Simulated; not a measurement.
# NbPd3: the cost of one run

Method: DFT PBE, scalar-relativistic, plane waves, PAW.

1 further run of the same task is left out (set aside as unsound or not needed).

## Step 1: The starting structure

Symmetry: I4/mmm, No. 139, tetragonal system. Conventional cell: a = 3.870 Å, b = 3.870 Å, c = 7.960 Å, α = 90.00°, β = 90.00°, γ = 90.00°. Around Nb (site symmetry 4/mmm) lie 12 Pd at 2.74 to 2.78 Å. Around Pd (site symmetry -4m2) lie 8 Pd at 2.74 to 2.78 Å and 4 Nb at 2.78 Å. Around Pd (site symmetry 4/mmm) lie 4 Nb at 2.74 Å and 8 Pd at 2.78 Å.

Structure file:

```
Nb Pd
1.0
    -1.93500    1.93500    3.98000
     1.93500   -1.93500    3.98000
     1.93500    1.93500   -3.98000
Nb Pd
1 3
Cartesian
  0.0000 0.0000 0.0000
  0.0000 1.9350 1.9900
  1.9350 0.0000 1.9900
  0.0000 0.0000 3.9800
```

The structure comes from the Crystallography Open Database.

## Step 2: A distortion that keeps the symmetry

What differs from the listed cell: strain xx, yy, zz, yz, xz, xy = +4.2, +4.2, -4.8, +0.0, +0.0, +0.0 %.

The input, input.yaml:

```yaml
crystal:
  lattice:
    - [-2.01632805, 2.01632805, 3.7890794]
    - [2.01632805, -2.01632805, 3.7890794]
    - [2.01632805, 2.01632805, -3.7890794]
  atoms:
    - { symbol: Nb, position: [0.0, 0.0, 0.0] }
    - { symbol: Pd, position: [0.75, 0.25, 0.5] }
    - { symbol: Pd, position: [0.25, 0.75, 0.5] }
    - { symbol: Pd, position: [0.5, 0.5, 0.0] }
basis:
  ecutwfc: 420
kpoints:
  mp_grid: { grid: [16, 16, 16] }
hamiltonian:
  xc: pbe
scf:
  occupations: { method: gaussian, width: 0.1 }
output:
  forces: true
  stress: true
  eigenvalues: true
```

What time and memory should one allow on 1 thread of an Arm CPU, shared host?

About 33 s, with a peak of 0.78 GiB.
